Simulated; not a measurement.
Run this with the program's Python interface and show what comes out.

Script `ip.py`:
```python
"""Removing and adding an electron on C2H6AlClO at fixed geometry."""

import dft as az


def energy_of(molecule, charge=0, unpaired=0):
    calc = (
        molecule.calculation()
        .basis(gaussian="def2-SVPD")
        .functional("pbe0")
    )
    if charge:
        calc = calc.charge(charge)
    if unpaired:
        calc = calc.spin("collinear", total=unpaired)
    return calc.run().report["free_energy_ev"]


def main() -> None:
    geometry_ang = [
        ("C", (0.3363, -0.7924, 1.6397)),
        ("C", (-0.2226, 0.0075, 0.4094)),
        ("O", (0.4975, -0.3716, -0.7295)),
        ("Al", (0.0032, 0.5536, -2.2163)),
        ("Cl", (0.7962, 2.5052, -2.7378)),
        ("H", (-0.2973, -0.4365, 2.5232)),
        ("H", (0.2027, -1.8389, 1.4729)),
        ("H", (1.3977, -0.4953, 1.7969)),
        ("H", (-1.2924, -0.2202, 0.3142)),
        ("H", (-0.1025, 1.1021, 0.6328)),
        ("H", (-1.2534, -0.0706, -3.085)),
    ]
    c2h6alclo = az.Crystal.molecule()
    for symbol, xyz in geometry_ang:
        c2h6alclo = c2h6alclo.atom(symbol, xyz)

    # delta-SCF style differences, no relaxation
    parent = energy_of(c2h6alclo, 0, 0)
    cation = energy_of(c2h6alclo, 1, 1)
    print(f"E(N)   = {parent:.5f} eV")
    print(f"E(N-1) = {cation:.5f} eV  (1 unpaired)")
    print(f"vertical ionisation energy {cation - parent:.3f} eV")
    anion = energy_of(c2h6alclo, -1, 1)
    print(f"E(N+1) = {anion:.5f} eV  (1 unpaired)")
    print(f"vertical electron affinity {parent - anion:.3f} eV" + ("" if anion < parent else " (unbound in this basis)"))
    print(f"fundamental gap IP - EA = {cation + anion - 2 * parent:.3f} eV")


if __name__ == "__main__":
    main()
```

```console
$ python ip.py
E(N)   = -23320.24385 eV
E(N-1) = -23310.21499 eV  (1 unpaired)
vertical ionisation energy 10.029 eV
E(N+1) = -23320.27701 eV  (1 unpaired)
vertical electron affinity 0.033 eV
fundamental gap IP - EA = 9.996 eV
```

At this unrelaxed geometry removing an electron costs 10.03 eV and adding one releases 0.03 eV.

Notes:
- Total energies depend on the basis set; only differences at equal settings carry meaning.
- The geometry is a force-field or estimated start, not a minimum of this method, and the basis set is short of its limit. All parts are taken at fixed geometry, without zero-point energy. At an unrelaxed start these energies can be a whole eV from those at the minimum, and a small affinity can change sign.
- Run time: 64 s on 1 thread of Intel(R) Xeon(R) Processor @ 2.30GHz, on a shared host, peak memory 0.86 GiB.
